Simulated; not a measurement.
# Mg started in the widest void in zincblende CdS, 65 atoms, charge +2, part 2 of 2

PAW.

### 5 Single point with HSE06

Input file in.yaml:

```yaml
crystal:
  lattice:
    - [11.648985, 0.000000, 0.000000]
    - [0.000000, 11.648985, 0.000000]
    - [0.000000, 0.000000, 11.648985]
  atoms:
    - { symbol: Cd, position: [0.999891, 0.999727, 0.998269] }
    - { symbol: Cd, position: [0.002251, 0.002098, 0.498731] }
    - { symbol: Cd, position: [0.995677, 0.497350, 0.995458] }
    - { symbol: Cd, position: [0.998826, 0.499414, 0.500273] }
    - { symbol: Cd, position: [0.497500, 0.995511, 0.995440] }
    - { symbol: Cd, position: [0.499547, 0.998740, 0.500247] }
    - { symbol: Cd, position: [0.500757, 0.500627, 0.998510] }
    - { symbol: Cd, position: [0.513216, 0.513201, 0.533264] }
    - { symbol: Cd, position: [0.243833, 0.243699, 0.999919] }
    - { symbol: Cd, position: [0.250934, 0.250823, 0.499134] }
    - { symbol: Cd, position: [0.252906, 0.756081, 0.993604] }
    - { symbol: Cd, position: [0.243151, 0.750860, 0.506900] }
    - { symbol: Cd, position: [0.756234, 0.252740, 0.993585] }
    - { symbol: Cd, position: [0.750959, 0.243030, 0.506877] }
    - { symbol: Cd, position: [0.748600, 0.748456, 0.001433] }
    - { symbol: Cd, position: [0.756636, 0.756499, 0.496839] }
    - { symbol: Cd, position: [0.249642, 0.998711, 0.250282] }
    - { symbol: Cd, position: [0.250898, 0.002187, 0.747727] }
    - { symbol: Cd, position: [0.217306, 0.513871, 0.237766] }
    - { symbol: Cd, position: [0.249619, 0.499441, 0.751268] }
    - { symbol: Cd, position: [0.754428, 0.995531, 0.251848] }
    - { symbol: Cd, position: [0.751523, 0.999732, 0.750159] }
    - { symbol: Cd, position: [0.751594, 0.500614, 0.249316] }
    - { symbol: Cd, position: [0.754581, 0.497695, 0.754488] }
    - { symbol: Cd, position: [0.998798, 0.249478, 0.250241] }
    - { symbol: Cd, position: [0.002346, 0.250738, 0.747687] }
    - { symbol: Cd, position: [0.995711, 0.754268, 0.251797] }
    - { symbol: Cd, position: [0.999872, 0.751357, 0.750149] }
    - { symbol: Cd, position: [0.513990, 0.217175, 0.237581] }
    - { symbol: Cd, position: [0.499583, 0.249480, 0.751243] }
    - { symbol: Cd, position: [0.500753, 0.751452, 0.249293] }
    - { symbol: Cd, position: [0.497879, 0.754443, 0.754440] }
    - { symbol: S, position: [0.122696, 0.122553, 0.127618] }
    - { symbol: S, position: [0.127866, 0.127692, 0.621391] }
    - { symbol: S, position: [0.113768, 0.637739, 0.111047] }
    - { symbol: S, position: [0.122740, 0.621519, 0.626773] }
    - { symbol: S, position: [0.637936, 0.113561, 0.111026] }
    - { symbol: S, position: [0.621671, 0.122591, 0.626782] }
    - { symbol: S, position: [0.622504, 0.622359, 0.127205] }
    - { symbol: S, position: [0.638850, 0.638672, 0.635979] }
    - { symbol: S, position: [0.373816, 0.373670, 0.130364] }
    - { symbol: S, position: [0.376623, 0.376484, 0.623081] }
    - { symbol: S, position: [0.374950, 0.874531, 0.125661] }
    - { symbol: S, position: [0.374310, 0.873593, 0.623646] }
    - { symbol: S, position: [0.874652, 0.374814, 0.125649] }
    - { symbol: S, position: [0.873718, 0.374149, 0.623659] }
    - { symbol: S, position: [0.874629, 0.874480, 0.122348] }
    - { symbol: S, position: [0.878453, 0.878302, 0.624277] }
    - { symbol: S, position: [0.376469, 0.126298, 0.372797] }
    - { symbol: S, position: [0.374004, 0.125927, 0.875857] }
    - { symbol: S, position: [0.373515, 0.619292, 0.375914] }
    - { symbol: S, position: [0.375110, 0.623665, 0.874663] }
    - { symbol: S, position: [0.873560, 0.125805, 0.375133] }
    - { symbol: S, position: [0.878239, 0.125231, 0.871175] }
    - { symbol: S, position: [0.874945, 0.623778, 0.374444] }
    - { symbol: S, position: [0.874735, 0.626967, 0.875088] }
    - { symbol: S, position: [0.126350, 0.376293, 0.372821] }
    - { symbol: S, position: [0.126065, 0.373851, 0.875845] }
    - { symbol: S, position: [0.125957, 0.873424, 0.375114] }
    - { symbol: S, position: [0.125380, 0.878064, 0.871181] }
    - { symbol: S, position: [0.619453, 0.373369, 0.375900] }
    - { symbol: S, position: [0.623786, 0.374945, 0.874688] }
    - { symbol: S, position: [0.623893, 0.874790, 0.374460] }
    - { symbol: S, position: [0.627127, 0.874582, 0.875076] }
    - { symbol: Mg, position: [0.431734, 0.431528, 0.318303] }
  symmetry: { detect: false }
kpoints:
  mp_grid: { grid: [1, 1, 1], shift: [0.25, 0.25, 0.25] }
hamiltonian:
  xc: hse06
total_charge: 2
scf:
  occupations: { method: fermi_dirac, width: 0.01 }
output:
  forces: true
  eigenvalues: true
  populations: true
  charged_corrections: { epsilon: 8.9 }
  eigenstates: { kpoints: [[0.25, 0.25, 0.25]], e_range: [-6.0, 6.0], localisation: true }
```

On the command line:

```
dft run in.yaml --threads 8 --pin off --max-ram 118750MiB --runs-dir r --events-out ev --progress --plain --backend cuda --devices 0, --max-vram 170GiB
```

From the report of the run (the log itself wasn't saved):

| item | value |
| --- | --- |
| plane waves | 31031 |
| k points | 1 |
| bands | 504 |
| electrons | 840 |
| SCF iterations | 19 |
| outer exchange loops | 2 |
| free energy (eV) | -295129.9250 |
| E at zero smearing (eV) | -295129.9250 |
| Fermi energy (eV) | 7.820 |
| largest force (eV/Å) | 0.246 on atom 41 |
| monopole term (eV) | 0.788 |

Wall time 32 s (1 × NVIDIA GB200 with 8 threads of Arm Neoverse-V2, shared host); peak host memory 5 GiB.

Top filled level 6.315 eV, lowest empty level 9.319 eV: 3.00 eV apart at the single k point (¼, ¼, ¼).

Frontier states and how far they spread:

| level (eV) | spin | filling | atoms sharing it | main element | its share | largest atom |
| --- | --- | --- | --- | --- | --- | --- |
| -0.45 | both | 2.00 | 34.7 | S | 0.78 | – |
| -0.44 | both | 2.00 | 32.4 | S | 0.78 | – |
| -0.34 | both | 2.00 | 33.1 | S | 0.80 | – |
| -0.33 | both | 2.00 | 28.9 | S | 0.80 | – |
| -0.30 | both | 2.00 | 37.0 | S | 0.80 | – |
| 0.00 | both | 2.00 | 43.2 | S | 0.81 | – |
| 0.00 | both | 2.00 | 42.2 | S | 0.81 | – |
| 3.00 | both | 0.00 | 57.6 | Cd | 0.50 | – |

### 6 Summary of results

The summary covers parts 1 to 2.

| level | time | top filled to lowest empty (eV) |
| --- | --- | --- |
| PBEsol, relaxation | 4.2 s (GPU) | 1.93 |
| HSE06 | 33 s (GPU) | 3.02 |
| HSE06, at the band's top | 32 s (GPU) | 3.00 |

```
                   quantity                             value
                 relaxation  5 recorded steps, 2.08 eV gained
              largest shift                     0.40 Å (Cd29)
barrier forwards, backwards                     0.32, 0.82 eV
                       jump                      Mg by 2.52 Å
            band iterations                                 4
    top less start by HSE06                           0.34 eV
```

The relaxation lowers the energy by 2.08 eV; the largest shift is 0.40 Å (Cd29). The PBEsol barrier is 0.32 eV forwards and 0.82 eV back, about 12 times kT at 300 K, without charge corrections. The cell's size and k points aren't converged for it. The top is a first-order saddle. On the same two geometries HSE06 gives 0.34 eV. At the same k points, PBEsol gives a spacing 1.09 eV smaller than the 3.02 eV of HSE06. In a defect cell this spacing can involve defect levels, so it need not be the gap.
